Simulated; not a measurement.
# B4C: one candidate structure, part 3 of 3

Aim: relax B4C from this start, random cell without symmetry, and see where it ends.

DFT PBE, scalar-relativistic, plane waves, PAW. The steps go on from the part before.

**4. Full relaxation**

input.yaml reads:

```yaml
crystal:
  lattice:
    - [3.9397332459, -1.3889985198, 0.0]
    - [3.9397332459, 1.3889985198, 0.0]
    - [-2.0984504857, 0.0, 3.5531249257]
  atoms:
    - { symbol: B, position: [0.429147216, 0.429147216, 0.8963975076] }
    - { symbol: B, position: [0.4269986905, 0.4269986905, 0.2672201245] }
    - { symbol: B, position: [0.9283435515, 0.9283435515, 0.5715926413] }
    - { symbol: B, position: [0.0546542176, 0.0546542176, 0.2286042707] }
    - { symbol: C, position: [0.291634673, 0.291634673, 0.4531831248] }
basis:
  ecutwfc: 420
kpoints:
  mp_grid: { grid: [14, 14, 10] }
hamiltonian:
  xc: pbe
scf:
  occupations: { method: gaussian, width: 0.1 }
output:
  forces: true
  stress: true
  eigenvalues: true
relax:
  adjacent_minimum: "off"
  f_tol: 0.01
  max_steps: 80
  cell: { stress_tol: 0.05 }
```

Started as:

```console
$ dft run input.yaml --threads 1 --pin off --max-ram 2560MiB --backend cpu --events-out ev --progress --plain --runs-dir out
```

What it wrote:

```text
Warning: RAYON_NUM_THREADS=1 ignored (pool sized by the plan → 1); use --threads N
Engine: dft, x86_64-unknown-linux-gnu
Pseudopotentials: kind: paw
Pseudopotential: B, paw, valence charge 3, recommended cutoff 420 eV (normal), B.paw
Pseudopotential: C, paw, valence charge 4, recommended cutoff 420 eV (normal), C.paw
Functional definition: PBE
  parameter kappa = 0.804
  parameter beta = 0.06672455060314922
  exchange = pbe_x(kappa = kappa, mu = beta*pi^2/3)
  correlation = pbe_c(beta = beta)
Crystal: 5 atoms, lattice volume = 38.887 Å³
Basis set: ecut = 420 eV, 761 PW (Γ), exchange–correlation on 60×60×60 points (8 copies of the dense FFT grid, shifted against one another)
Bands: 13, of which v1, the nominal top of the filled ones, is band 8 counted from 1 (7 counted from 0)
Symmetry: 2 space group operations
Space group: Cm (ITA 8), of the structure as read, at distance tolerance 3.4e-5 Å
k-points: 534 of 1960 (time reversal used)
Non-local potential: B, projectors of the file, l = 0: 2, l = 1: 2, l = 2: 1
Non-local potential: C, projectors of the file, l = 0: 2, l = 1: 2, l = 2: 1
PAW form: soft (Blöchl's): semilocal exchange-correlation on the pseudo side does not see the compensation charge
PAW one-centre angular grid: B, 110 points (default); XC on 64 Gauss nodes
PAW one-centre angular grid: C, 110 points (default); XC on 64 Gauss nodes
Initial density: superposition of atomic densities (neutral atoms: chi_scale 0, normalization atom), corrected by the library's trained network
Initial wavefunctions: pseudopotential atomic-orbital guess
Functional: x = pbe(κ = 0.804, μ = 0.2195149727645171), c = pbe(β = 0.06672455060314922)
SCF iter   1: F=—  HF=-872.404419 eV  |F-HF|=—  |Δ(HF+E_count)|=         —  Δρ=1.23e-2  dr2=9.35e-2  ethr=1.77e-3  ⟨swp⟩=6.0  Hψ=41198  notcnv=0
preconditioner: auto → none  [metal: Δε(μ)=0.009 eV  Ē_g=12.838 eV  σ=0.100 eV  W_gap=0.05  n_scr=6 (ndim 8)  ℏωp=23.8 eV  f_vac=0.002  D(μ)=0.30/eV (n_scr^D=0)  sad-step TF]
SCF iter   2: F=—  HF=-872.384769 eV  |F-HF|=—  |Δ(HF+E_count)|=   1.97e-2  Δρ=5.87e-3  dr2=1.97e-2  ethr=5.85e-4  ⟨swp⟩=1.0  Hψ=11214  notcnv=0
SCF iter   3: F=—  HF=-872.380096 eV  |F-HF|=—  |Δ(HF+E_count)|=   4.67e-3  Δρ=8.79e-4  dr2=3.07e-4  ethr=1.23e-4  ⟨swp⟩=2.6  Hψ=9752  notcnv=0
SCF iter   4: F=—  HF=-872.380122 eV  |F-HF|=—  |Δ(HF+E_count)|=   2.52e-5  Δρ=4.95e-4  dr2=1.23e-4  ethr=1.92e-6  ⟨swp⟩=2.0  Hψ=10725  notcnv=0
SCF iter   5: F=—  HF=-872.380093 eV  |F-HF|=—  |Δ(HF+E_count)|=   2.87e-5  Δρ=1.45e-4  dr2=9.47e-6  ethr=7.66e-7  ⟨swp⟩=2.0  Hψ=10648  notcnv=0
SCF iter   6: F=—  HF=-872.380093 eV  |F-HF|=—  |Δ(HF+E_count)|=   1.50e-8  Δρ=2.80e-5  dr2=1.79e-7  ethr=5.92e-8  ⟨swp⟩=2.2  Hψ=9935  notcnv=0  defer=40
SCF iter   7: F=-872.380093 eV  HF=-872.380093 eV  |F-HF|=4.40e-9  |Δ(HF+E_count)|=   1.51e-7  Δρ=6.68e-6  dr2=1.31e-8  ethr=6.25e-10  ⟨swp⟩=9.2  Hψ=34300  notcnv=0
SCF 1 converged in 7 iterations: F = -872.380093 eV  dr2 = 1.31e-8
relax step   1: F+E_penalty+E_count = -872.38009303 eV  Δ(F+E_penalty+E_count) = +0.000e0 eV  max|allowed force component| = 5.734e-2 eV/Å  Δτ_max = 0.0000 Å  P = -0.064 GPa  Ω = 38.887 Å³  (7 SCF iters, dr2 threshold 1.00e-7 eV, accepted)
Crystal: 5 atoms, lattice volume = 38.878 Å³
Initial density: handed on by an earlier stage of this run
Initial wavefunctions: those handed on with the density
iter 1 solved again at ethr=4.02e-7 eV; its pass at ethr=3.10e-3 eV (dr2=6.43e-5 eV) is discarded
SCF iter   1: F=—  HF=-872.380469 eV  |F-HF|=—  |Δ(HF+E_count)|=         —  Δρ=3.52e-4  dr2=6.40e-5  ethr=4.02e-7  ⟨swp⟩=2.2  Hψ=48019  notcnv=0
preconditioner: auto → none  [metal: Δε(μ)=0.020 eV  Ē_g=12.798 eV  σ=0.100 eV  W_gap=0.11  n_scr=6 (ndim 8)  ℏωp=23.8 eV  f_vac=0.000  D(μ)=0.33/eV (n_scr^D=0)]
SCF iter   2: F=—  HF=-872.380455 eV  |F-HF|=—  |Δ(HF+E_count)|=   1.36e-5  Δρ=1.45e-4  dr2=1.14e-5  ethr=4.00e-7  ⟨swp⟩=2.2  Hψ=10121  notcnv=0
SCF iter   3: F=—  HF=-872.380453 eV  |F-HF|=—  |Δ(HF+E_count)|=   2.54e-6  Δρ=6.84e-5  dr2=6.88e-7  ethr=7.12e-8  ⟨swp⟩=2.4  Hψ=9722  notcnv=0
SCF iter   4: F=-872.380453 eV  HF=-872.380453 eV  |F-HF|=2.28e-8  |Δ(HF+E_count)|=   2.41e-7  Δρ=1.89e-5  dr2=4.93e-8  ethr=3.12e-9  ⟨swp⟩=5.1  Hψ=34062  notcnv=0
SCF 2 converged in 4 iterations: F = -872.380453 eV  dr2 = 4.93e-8
relax step   2: F+E_penalty+E_count = -872.38045321 eV  Δ(F+E_penalty+E_count) = -3.602e-4 eV  max|allowed force component| = 2.709e-2 eV/Å  Δτ_max = 0.0021 Å  P = -0.043 GPa  Ω = 38.878 Å³  energy of the carried Pulay correction = +2.437e-5 eV  (4 SCF iters, dr2 threshold 5.00e-7 eV, accepted)
Crystal: 5 atoms, lattice volume = 38.871 Å³
iter 1 solved again at ethr=9.63e-8 eV; its pass at ethr=3.10e-3 eV (dr2=1.54e-5 eV) is discarded
SCF iter   1: F=—  HF=-872.380525 eV  |F-HF|=—  |Δ(HF+E_count)|=         —  Δρ=1.78e-4  dr2=1.53e-5  ethr=9.63e-8  ⟨swp⟩=1.9  Hψ=44643  notcnv=0
preconditioner: auto → none  [metal: Δε(μ)=0.019 eV  Ē_g=12.799 eV  σ=0.100 eV  W_gap=0.11  n_scr=6 (ndim 8)  ℏωp=23.8 eV  f_vac=0.000  D(μ)=0.33/eV (n_scr^D=0)]
SCF iter   2: F=—  HF=-872.380521 eV  |F-HF|=—  |Δ(HF+E_count)|=   3.36e-6  Δρ=6.86e-5  dr2=2.26e-6  ethr=9.56e-8  ⟨swp⟩=2.1  Hψ=10086  notcnv=0
SCF iter   3: F=—  HF=-872.380521 eV  |F-HF|=—  |Δ(HF+E_count)|=   5.25e-7  Δρ=3.17e-5  dr2=1.95e-7  ethr=1.41e-8  ⟨swp⟩=2.1  Hψ=9869  notcnv=0
SCF iter   4: F=-872.380521 eV  HF=-872.380521 eV  |F-HF|=2.64e-9  |Δ(HF+E_count)|=   3.61e-9  Δρ=1.05e-5  dr2=1.75e-8  ethr=8.74e-10  ⟨swp⟩=4.4  Hψ=25736  notcnv=0
SCF 3 converged in 4 iterations: F = -872.380521 eV  dr2 = 1.75e-8
relax step   3: F+E_penalty+E_count = -872.38052093 eV  Δ(F+E_penalty+E_count) = -6.772e-5 eV  max|allowed force component| = 1.543e-2 eV/Å  Δτ_max = 0.0009 Å  P = -0.011 GPa  Ω = 38.871 Å³  energy of the carried Pulay correction = +4.329e-5 eV  (4 SCF iters, dr2 threshold 1.40e-7 eV, accepted)
iter 1 solved again at ethr=2.63e-7 eV; its pass at ethr=3.10e-3 eV (dr2=4.20e-5 eV) is discarded
SCF iter   1: F=—  HF=-872.380573 eV  |F-HF|=—  |Δ(HF+E_count)|=         —  Δρ=3.07e-4  dr2=4.26e-5  ethr=2.63e-7  ⟨swp⟩=2.1  Hψ=45034  notcnv=0
preconditioner: auto → none  [metal: Δε(μ)=0.011 eV  Ē_g=12.799 eV  σ=0.100 eV  W_gap=0.06  n_scr=6 (ndim 8)  ℏωp=23.8 eV  f_vac=0.000  D(μ)=0.33/eV (n_scr^D=0)]
SCF iter   2: F=—  HF=-872.380562 eV  |F-HF|=—  |Δ(HF+E_count)|=   1.10e-5  Δρ=1.18e-4  dr2=6.24e-6  ethr=2.63e-7  ⟨swp⟩=2.1  Hψ=10129  notcnv=0
SCF iter   3: F=—  HF=-872.380561 eV  |F-HF|=—  |Δ(HF+E_count)|=   1.52e-6  Δρ=5.37e-5  dr2=5.99e-7  ethr=3.90e-8  ⟨swp⟩=2.2  Hψ=10024  notcnv=0
SCF iter   4: F=-872.380561 eV  HF=-872.380561 eV  |F-HF|=2.05e-9  |Δ(HF+E_count)|=   4.98e-8  Δρ=1.74e-5  dr2=5.24e-8  ethr=5.21e-10  ⟨swp⟩=5.6  Hψ=33022  notcnv=0
SCF 4 converged in 4 iterations: F = -872.380561 eV  dr2 = 5.24e-8
relax step   4: F+E_penalty+E_count = -872.38056057 eV  Δ(F+E_penalty+E_count) = -3.964e-5 eV  max|allowed force component| = 8.319e-3 eV/Å  Δτ_max = 0.0015 Å  P = -0.005 GPa  Ω = 38.871 Å³  energy of the carried Pulay correction = +4.293e-5 eV  (4 SCF iters, dr2 threshold 8.34e-8 eV, accepted)
Initial wavefunctions: pseudopotential atomic-orbital guess (no wavefunctions were taken with the density)
iter 1 solved again at ethr=2.53e-8 eV; its pass at ethr=3.10e-3 eV (dr2=4.05e-6 eV) is discarded
SCF iter   1: F=—  HF=-872.380510 eV  |F-HF|=—  |Δ(HF+E_count)|=         —  Δρ=1.84e-5  dr2=5.22e-8  ethr=2.53e-8  ⟨swp⟩=3.8  Hψ=62262  notcnv=0
preconditioner: auto → none  [metal: Δε(μ)=0.013 eV  Ē_g=12.800 eV  σ=0.100 eV  W_gap=0.08  n_scr=6 (ndim 8)  ℏωp=23.8 eV  f_vac=0.000  D(μ)=0.33/eV (n_scr^D=0)]
SCF iter   2: F=—  HF=-872.380511 eV  |F-HF|=—  |Δ(HF+E_count)|=   7.75e-7  Δρ=8.67e-6  dr2=9.96e-9  ethr=3.26e-10  ⟨swp⟩=2.5  Hψ=10984  notcnv=0
SCF iter   3: F=—  HF=-872.380511 eV  |F-HF|=—  |Δ(HF+E_count)|=   1.41e-8  Δρ=2.78e-6  dr2=3.25e-9  ethr=6.23e-11  ⟨swp⟩=2.6  Hψ=10750  notcnv=0
SCF iter   4: F=—  HF=-872.380511 eV  |F-HF|=—  |Δ(HF+E_count)|=  4.14e-11  Δρ=4.71e-7  dr2=6.63e-11  ethr=2.03e-11  ⟨swp⟩=2.3  Hψ=10131  notcnv=0
SCF iter   5: F=-872.380511 eV  HF=-872.380511 eV  |F-HF|=1.14e-12  |Δ(HF+E_count)|=  3.43e-11  Δρ=1.38e-7  dr2=4.47e-12  ethr=1.00e-12  ⟨swp⟩=4.3  Hψ=22984  notcnv=0
SCF 5 converged in 5 iterations: F = -872.380511 eV  dr2 = 4.47e-12
relax step   5: F+E_penalty+E_count = -872.38051073 eV  Δ(F+E_penalty+E_count) = +4.984e-5 eV  max|allowed force component| = 8.337e-3 eV/Å  Δτ_max = 0.0000 Å  P = -0.007 GPa  Ω = 38.871 Å³  stress off target by 3.11e-2 GPa  SCF on the basis re-selected at this cell (its energy is not comparable with the rows above)  (5 SCF iters)
basis re-selected at this cell: Δ(F+E_penalty+E_count) = +4.984e-5 eV, ΔP = -0.001 GPa vs the last step (what re-selecting the basis moved, of the pressure what is left beyond the Pulay correction that the steps carried, after the strain that the cell walked since its last selection, with what the two solves' SCF thresholds leave and, on support functions, any second-order correction that the steps lacked; it is no measure of the basis error at this ecutwfc). This SCF's stress stands 3.11e-2 GPa from its target on what of the cell is left free (relax.cell.stress_tol is 5.00e-2 GPa) and its largest allowed force component is 8.34e-3 eV/Å (relax.f_tol is 1.00e-2 eV/Å): within both
SCF converged after 5 iterations
Free energy (F): -872.380511 eV
Harris-Foulkes:  -872.380511 eV  (|F-HF|=1.14e-12)
Internal energy: -872.378868 eV  (E = F + TS)
E sigma→0 (E₀):  -872.379689 eV
Entropy (-TS):   -0.001643 eV (-0.329 meV/atom)
Fermi energy:    8.965801 eV
--- Per-component energies (eV) ---
  E_band       = 19.343278
  E_kinetic    = 290.343148
  E_local      = -279.002920  (includes V_loc(G=0)·N_el)
  E_nonlocal   = 71.619607
  E_hartree    = 83.243785
  E_xc         = -177.111498
  E_vxc        = -212.790802  (∫ρ·V_xc dr)
  E_paw        = -413.606934  (= ΣΔE_a)
  E_vpaw       = -17.313318  (= ΣTr[D̂ρ^β])
  E_aug_tail   = -0.000004  (compensation charges beyond the density's cutoff)
  E_ewald      = -447.864051
  E_smearing   = -0.001643  (= −TS)
  E_closure    = 0.000000  (closes the sum)
  Σ components = -872.380511   (vs F -872.380511, Δ=0.00e0)
--- Forces (eV/Å), atoms counted from 1 ---
  atom   1  B      0.00037172     0.00000000     0.00382260
  atom   2  B     -0.00545082    -0.00000000    -0.00023171
  atom   3  B     -0.00560141     0.00000000     0.00192937
  atom   4  B      0.00833675     0.00000000    -0.00291342
  atom   5  C      0.00234312    -0.00000000    -0.00260786
  max |Σ_I F_I| component: 1.03e-6 eV/Å
--- Stress (GPa, compression-positive) ---
        0.006110       0.000000      -0.004594
        0.000000      -0.031129      -0.000000
       -0.004596      -0.000000       0.004876
  P = ⅓ Tr σ = -0.0067 GPa (-0.067 kbar)
--- Band table (eV; the first three rows and the last of 534) ---
  k-point 0: bands = ["-8.6943", "-2.3309", "0.1222", "1.2534", "3.8510", "4.1858", "4.7890", "7.9409", "9.7348", "13.3390", "14.1837", "15.8950", "16.8620"]
  k-point 1: bands = ["-8.6370", "-2.6471", "0.3244", "1.1796", "3.8820", "4.0933", "5.0800", "7.8437", "10.0890", "13.2887", "14.1899", "15.8006", "16.8447"]
  k-point 2: bands = ["-8.4741", "-3.3122", "0.4513", "1.2267", "3.9693", "3.9887", "5.8047", "7.5864", "10.9655", "13.1252", "14.2648", "15.5231", "16.6448"]
  k-point 533: bands = ["-7.8015", "-4.9410", "-0.0189", "1.4972", "4.0880", "4.9669", "7.1743", "7.4894", "11.9814", "13.1446", "14.5830", "14.8459", "16.1443"]
--- Relaxed structure (4 steps of the walk, 4 accepted, 1 SCFs on fresh bases) ---
  F+E_penalty+E_count = -872.38051073 eV   max|allowed force component| = 8.337e-3 eV/Å   (the final SCF, on the basis selected at the relaxed cell)
  cell:  # Å, volume = 38.8710 Å³
    - [3.9373250759347727, -1.3905031466465951, -0.00249294772832822]
    - [3.9373250759347727, 1.3905031466465951, -0.00249294772832822]
    - [-2.0994161168839818, -2.224111668634603e-19, 3.551279319657277]
  atoms:
    - { symbol: B, position: [0.4298044270877517, 0.4298044270877517, 0.8969479045825488] }
    - { symbol: B, position: [0.4271776611837201, 0.4271776611837201, 0.2672657426400446] }
    - { symbol: B, position: [0.9279452174147158, 0.9279452174147158, 0.5713633323832451] }
    - { symbol: B, position: [0.05419888139641543, 0.05419888139641543, 0.2281226963445566] }
    - { symbol: C, position: [0.29165216151739726, 0.29165216151739726, 0.4532979929496052] }
```

Run time: 5 min. Hardware: 1 thread of Intel Xeon at 2.50GHz (Skylake/Cascade Lake), shared host; peak memory 0.66 GiB.

Step by step:

| step | energy from step 1 (eV/cell) | largest force component (eV/Å) | pressure (GPa) | volume (Å³) |
| --- | --- | --- | --- | --- |
| 1 | 0.0000 | 0.0573 | -0.06 | 38.89 |
| 2 | -0.0004 | 0.0271 | -0.04 | 38.88 |
| 3 | -0.0004 | 0.0154 | -0.01 | 38.87 |
| 4 | -0.0005 | 0.0083 | -0.01 | 38.87 |
| 5 | -0.0004 | 0.0083 | -0.01 | 38.87 |

Step 1 is the start. Step 5 repeats the geometry before it on a plane-wave basis chosen anew for that cell, so its energy need not be comparable with the rows above.

Lengths and angles in the start's conventional setting:

|  | before | after | change |
| --- | --- | --- | --- |
| a (Å) | 7.879 | 7.875 | -0.1 % |
| b (Å) | 2.778 | 2.781 | +0.1 % |
| c (Å) | 4.127 | 4.125 | 0.0 % |
| β (°) | 120.57 | 120.63 | +0.1 % |
| volume (Å³/atom) | 7.78 | 7.77 | 0.0 % |
| shortest distance (Å) | 1.539 | 1.538 | 0.0 % |
| space group (0.01 Å) | Cm | Cm | same |

Forces and stress were held to the start's 2 operations: a distortion of lower symmetry was not tested.

**5. A further run, with the input changed**

input.yaml reads:

```yaml
crystal:
  lattice:
    - [3.9373250759, -1.3905031466, -0.0024929477]
    - [3.9373250759, 1.3905031466, -0.0024929477]
    - [-2.0994161169, 0.0, 3.5512793197]
  atoms:
    - { symbol: B, position: [0.4298044271, 0.4298044271, 0.8969479046] }
    - { symbol: B, position: [0.4271776612, 0.4271776612, 0.2672657426] }
    - { symbol: B, position: [0.9279452174, 0.9279452174, 0.5713633324] }
    - { symbol: B, position: [0.0541988814, 0.0541988814, 0.2281226963] }
    - { symbol: C, position: [0.2916521615, 0.2916521615, 0.4532979929] }
basis:
  ecutwfc: 420
kpoints:
  mp_grid: { grid: [14, 14, 10] }
hamiltonian:
  xc: pbe
scf:
  occupations: { method: gaussian, width: 0.1 }
  max_iter: 100
output:
  forces: true
  eigenvalues: true
  stress: true
magnetization:
  spin_polarized: true
  initial_magnetization: 7
```

Started as:

```console
$ dft run input.yaml --threads 1 --pin off --max-ram 2560MiB --backend cpu --events-out ev --progress --plain --runs-dir out
```

What it wrote (excerpt; [...] marks lines left out):

```text
Warning: RAYON_NUM_THREADS=1 ignored (pool sized by the plan → 1); use --threads N
[...]
[... 4 set-up lines as earlier in the session ...]
[...]
Crystal: 5 atoms, lattice volume = 38.871 Å³
Basis set: ecut = 420 eV, 761 PW (Γ), exchange–correlation on 60×60×60 points (8 copies of the dense FFT grid, shifted against one another)
[...]
WARN: the starting moments were not kept: the SCF closed with an absolute magnetisation of 4.4e-6 μB, where they sum to 7 μB in size (5 sites). That is at most 0.1 of that sum. Measured as dr2_m measures the in/out step, that magnetisation stands 3.2e-12 eV from none, at or under the [...]
  atom   2  B     -0.00545058    -0.00000000    -0.00022822
  atom   3  B     -0.00560197     0.00000000     0.00192902
  atom   4  B      0.00833577     0.00000000    -0.00291302
  atom   5  C      0.00234296    -0.00000000    -0.00261144
[...]
--- Stress (GPa, compression-positive) ---
        0.006114       0.000000      -0.004599
        0.000000      -0.031145       0.000000
       -0.004601       0.000000       0.004906
  P = ⅓ Tr σ = -0.0067 GPa (-0.067 kbar)
--- Band table (eV; the first three rows and the last of 1068) ---
  k-point 0 ↑: bands = ["-8.6943", "-2.3309", "0.1222", "1.2534", "3.8510", "4.1858", "4.7890", "7.9409", "9.7348", "13.3390", "14.1837", "15.8950", "16.8620", "17.8337", "18.3429", "19.1255", "21.3714"]
[...]
```

It took 4.2 min on 1 thread of Intel Xeon at 2.50GHz (Skylake/Cascade Lake), shared host; peak memory 0.93 GiB.

**6. Can this result be trusted?**

The run converged and reported no error, with warnings (seeded moment not kept). Its log warns: «the starting moments were not kept: the SCF closed with an absolute magnetisation of 4.4e-6 μB, where they sum to 7 μB in size (5 sites) ...»

In the input, magnetization.spin_polarized is true; magnetization.initial_magnetization is 7. What could go wrong: unrealistic starting moment. The run ends with a total moment of 0.00 μB. Here it did no harm, as the sound run's energy shows (within 1 meV an atom).

The way back: delete magnetization.spin_polarized and magnetization.initial_magnetization (the default then holds).

| run | ending | energy change | pressure (GPa) | gap (eV) | force (eV/Å) | cycles | time |
| --- | --- | --- | --- | --- | --- | --- | --- |
| step 4 | converged | 0 | 0.0 | 0.00 | 0.01 | - | 5 min |
| altered | converged | 0.0 meV/atom | 0.0 | 0.00 | 0.01 | 20 | 4.2 min |

With the changed spin polarisation the energy stays within 0.5 meV/atom: no moment survives, so both runs end on the same non-magnetic state.

**7. Results**

The summary covers parts 1 to 3. Changes of volume or cell count from the first structure of part 1.

Formation energies count from the elements, computed with the same settings in runs not shown here.

| quantity | value |
| --- | --- |
| cell (conventional) | a = 7.875 Å, b = 2.781 Å, c = 4.125 Å, α = 90.00°, β = 120.63°, γ = 90.00° |
| space group | Cm (No. 8) |
| volume | 7.77 Å³/atom |
| gap on the mesh | none (metal) |
| formation energy from the elements | +0.444 eV/atom |

The structure ended in another space group than at the start: P1 to Cm. The formation energy of +0.44 eV/atom is positive, so the elements lie lower than this structure; another structure of the compound can lie lower.
